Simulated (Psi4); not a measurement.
# CaCl (calcium monochloride): levels of theory compared

Wanted: a comparison of 3 runs (UPBE/cc-pVDZ, UB2PLYP/def2-TZVP, UBCCD/def2-SVPD) of CaCl (calcium monochloride). 

Program for the calculation: Psi4 1.11.

1 further run of the same task is left out (set aside as unsound or not needed).

## Step 1: Starting point

CaCl: 2 atoms, total charge 0, spin state doublet. SMILES: `[Cl][Ca]`. The shape comes from GFN2-xTB, which is rough for such elements, and wasn't checked as a minimum.

Bond lengths: Cl1–Ca2 2.364 Å.

## Step 2: Energy and gradient at UPBE/cc-pVDZ (run 1)

File input.inp:

```
memory 1600 mb

molecule mol {
  0 2
  Cl     0.000000     0.000000     0.000000
  Ca     0.000000     0.000000     2.364380
  symmetry c1
}

set {
  reference            uks
  puream               true
  e_convergence        1e-09
  d_convergence        1e-08
  scf_type             pk
  dft_radial_points    99
  dft_spherical_points 590
  maxiter              200
}

e_tot, wfn = gradient("pbe/cc-pVDZ", return_wfn=True)
oeprop(wfn, "QUADRUPOLE", "WIBERG_LOWDIN_INDICES", "DIPOLE", title="PBE")
```

The run is started by

```console
$ psi4 -i input.inp -o input.out -n 1
```

input.out:

```text
[...]
  Running in c1 symmetry.
[...]
  Nuclear repulsion =   76.096165433559747
[...]
  Multiplicity = 2
[...]
  Nalpha       = 19
  Nbeta        = 18
[...]
    Number of basis functions: 45
[...]
   @UKS iter   1: -1137.35315364688654   -2.15352e-01   8.04689e-03 DIIS/ADIIS
[...]
   @UKS iter  11: -1137.44257721016356   -2.27374e-13   1.57185e-09 DIIS
[...]
   @S^2 Observed:                7.502432465E-01
[...]
  @UKS Final Energy: -1137.44257721016356
   => Energetics <=
    Nuclear Repulsion Energy =             76.0961654335597473
    One-Electron Energy =               -1715.9061734733954836
    Two-Electron Energy =                 566.3828062725465315
    DFT Exchange-Correlation Energy =     -64.0153754428742019
    Empirical Dispersion Energy =           0.0000000000000000
    VV10 Nonlocal Energy =                  0.0000000000000000
    Total Energy =                      -1137.4425772101635630
[...]
  -Total Gradient:
     Atom            X                  Y                   Z
    ------   -----------------  -----------------  -----------------
       1       -0.000000000000     0.000000000000     0.013733357919
       2       -0.000000000001    -0.000000000000    -0.013728138699
[...]
```

It took 56 s on 1 thread of Intel Xeon Platinum 8259CL at 2.50GHz (Skylake/Cascade Lake), shared host; peak memory 0.57 GiB.

## Step 3: A single-point energy at UB2PLYP/def2-TZVP (density fitting for correlation) (run 2)

File input.dat:

```
memory 1600 MB

molecule {
  0 2
  Cl     0.000000     0.000000     0.000000
  Ca     0.000000     0.000000     2.364380
  symmetry c1
  no_reorient
  no_com
}

set globals {
  reference            uks
  puream               true
  e_convergence        1e-09
  d_convergence        1e-08
  scf_type             pk
  dft_radial_points    99
  dft_spherical_points 590
  num_frozen_docc      10
  maxiter              200
}

energy('b2plyp/def2-TZVP')
```

The run is started by

```console
$ psi4 -n 1 input.dat output.dat
```

output.dat:

```text
[...]
  Running in c1 symmetry.
[...]
  Nuclear repulsion =   76.096165433559747
[...]
  Multiplicity = 2
[...]
  Nalpha       = 19
  Nbeta        = 18
[...]
    Number of basis functions: 73
[...]
   @UKS iter   1: -1137.38508514139107   -4.07785e-01   5.29873e-03 DIIS/ADIIS
[...]
   @UKS iter  12: -1137.45695659071998   -9.09495e-13   3.46356e-09 DIIS
[...]
   @S^2 Observed:                7.502303826E-01
[...]
  @UKS Final Energy: -1137.45695659071998
   => Energetics <=
    Nuclear Repulsion Energy =             76.0961654335597473
    One-Electron Energy =               -1715.7107916592133279
    Two-Electron Energy =                 532.8409004608417945
    DFT Exchange-Correlation Energy =     -30.6832308259081756
    Empirical Dispersion Energy =           0.0000000000000000
    VV10 Nonlocal Energy =                  0.0000000000000000
    Total Energy =                      -1137.4569565907199831
[...]
 Multipole Moments:
 ------------------------------------------------------------------------------------
     Multipole            Electronic (a.u.)      Nuclear  (a.u.)        Total (a.u.)
 ------------------------------------------------------------------------------------
 L = 1.  Multiply by 2.5417464519 to convert [e a0] to [Debye]
 Dipole X            :          0.0000000            0.0000000            0.0000000
 Dipole Y            :         -0.0000000            0.0000000           -0.0000000
 Dipole Z            :        -87.8631718           89.3606131            1.4974413
 Magnitude           :                                                    1.4974413
[...]
```

Run time: 9 s. Hardware: 1 thread of Intel Xeon Platinum 8259CL at 2.50GHz (Skylake/Cascade Lake), shared host; peak memory 0.47 GiB.

## Step 4: The energy at UBCCD/def2-SVPD (run 3)

File cacl.json:

```json
{
 "schema_name": "qcschema_input",
 "schema_version": 1,
 "molecule": {
  "schema_name": "qcschema_molecule",
  "schema_version": 2,
  "symbols": ["Cl", "Ca"],
  "geometry": [0.0, 0.0, 0.0, 0.0, 0.0, 4.46803065],
  "molecular_charge": 0,
  "molecular_multiplicity": 2
 },
 "driver": "energy",
 "model": {
  "method": "bccd",
  "basis": "def2-SVPD"
 },
 "keywords": {
  "reference": "uhf",
  "scf_type": "pk",
  "freeze_core": true
 }
}
```

The run is started by

```console
$ psi4 --qcschema cacl.json -n 1 --memory 1600MB
```

stdout:

```text
[...]
  Running in c2v symmetry.
[...]
  Nuclear repulsion =   76.096165544432864
[...]
  Multiplicity = 2
[...]
  Nalpha       = 19
  Nbeta        = 18
[...]
    Number of basis functions: 54
[...]
   @UHF iter   1: -1136.06581292878309   -5.34662e-01   8.37816e-03 ADIIS/DIIS
[...]
   @UHF iter  14: -1136.12140845710223    0.00000e+00   2.89060e-09 DIIS
[...]
   @S^2 Observed:                7.503740896E-01
[...]
  @UHF Final Energy: -1136.12140845710223
   => Energetics <=
    Nuclear Repulsion Energy =             76.0961655444328642
    One-Electron Energy =               -1714.7603120981841585
    Two-Electron Energy =                 502.5427380966490318
    Total Energy =                      -1136.1214084571024614
  UHF NO Occupations:
  HONO-2 :    4 B1 1.9999551
  HONO-1 :   10 A1 1.9999348
[...]
      * MP2 total energy                      = -1136.277903638478620
[...]
      * CCSD total energy                     = -1136.289985686261389
[...]
      * MP2 total energy                      = -1136.279443681009070
[...]
      * CCSD total energy                     = -1136.289886613116096
[...]
      * MP2 total energy                      = -1136.279446399693597
[...]
      * CCSD total energy                     = -1136.289885719208996
[...]
```

The result, in JSON:

```text
{
 "driver": "energy",
 "model": {
  "method": "bccd",
  "basis": "def2-SVPD"
 },
 "success": true,
 "return_result": -1136.289885719209,
 "properties": {
  "calcinfo_nbasis": 54,
  "calcinfo_nmo": 54,
  "calcinfo_nalpha": 19,
  "calcinfo_nbeta": 18,
  "calcinfo_natom": 2,
  "nuclear_repulsion_energy": 76.09616554443286,
  "return_energy": -1136.289885719209,
  "scf_one_electron_energy": -1714.7603120981842,
  "scf_two_electron_energy": 502.54273809664903,
  "scf_dipole_moment": [0.0, 0.0, 1.3215125066257258],
  "scf_total_energy": -1136.1214084571022,
  "scf_iterations": 14,
  "mp2_same_spin_correlation_energy": -0.04309436584627867,
  "mp2_opposite_spin_correlation_energy": -0.11340081552805913,
  "mp2_singles_energy": -1.3156158735875314e-27,
  "mp2_doubles_energy": -0.1564951813743378,
  "mp2_correlation_energy": -0.1564951813743378,
  "mp2_total_energy": -1136.2779036384786,
  "ccsd_same_spin_correlation_energy": -0.04126403084043641,
  "ccsd_opposite_spin_correlation_energy": -0.12731319831665544,
  "ccsd_singles_energy": -1.4605242732139652e-18,
  "ccsd_doubles_energy": -0.16857722915709183,
  "ccsd_correlation_energy": -0.16857722915709183,
  "ccsd_total_energy": -1136.2899856862614,
  "ccsd_iterations": 10
 }
}
```

It took 15 s on 1 thread of Intel Xeon Platinum 8259CL at 2.50GHz (Skylake/Cascade Lake), shared host; peak memory 0.21 GiB.

## Step 5: The series

| run | level | task | frozen core orbitals | energy (Eh) | HOMO energy (eV) | LUMO energy (eV) | ⟨S²⟩ | wall time |
| --- | --- | --- | --- | --- | --- | --- | --- | --- |
| 1 | UPBE/cc-pVDZ | gradient | 0 | -1137.442577 | -3.73 | -2.77 | 0.750 | 56 s |
| 2 | UB2PLYP/def2-TZVP (density fitting for correlation) | energy | 10 | -1137.580970 | -4.88 | -1.46 | 0.750 | 9 s |
| 3 | UBCCD/def2-SVPD | energy | 14 | -1136.289886 | -5.88 | -0.04 | 0.750 | 15 s |

## Step 6: Summary of results

```
                                                         quantity           value
                                              run 3: total energy  -1136.28989 Eh
run 3: HOMO energy (Hartree–Fock orbitals) (highest over α and β)        -5.88 eV
 run 3: LUMO energy (Hartree–Fock orbitals) (lowest over α and β)        -0.04 eV
              run 3: correlation energy (14 core orbitals frozen)      -168.5 mEh
                         run 3: ⟨S²⟩ of the reference determinant           0.750
```

In words: Totals of different functionals can't be ranked against each other. All runs together took 80 s, the longest 56 s.
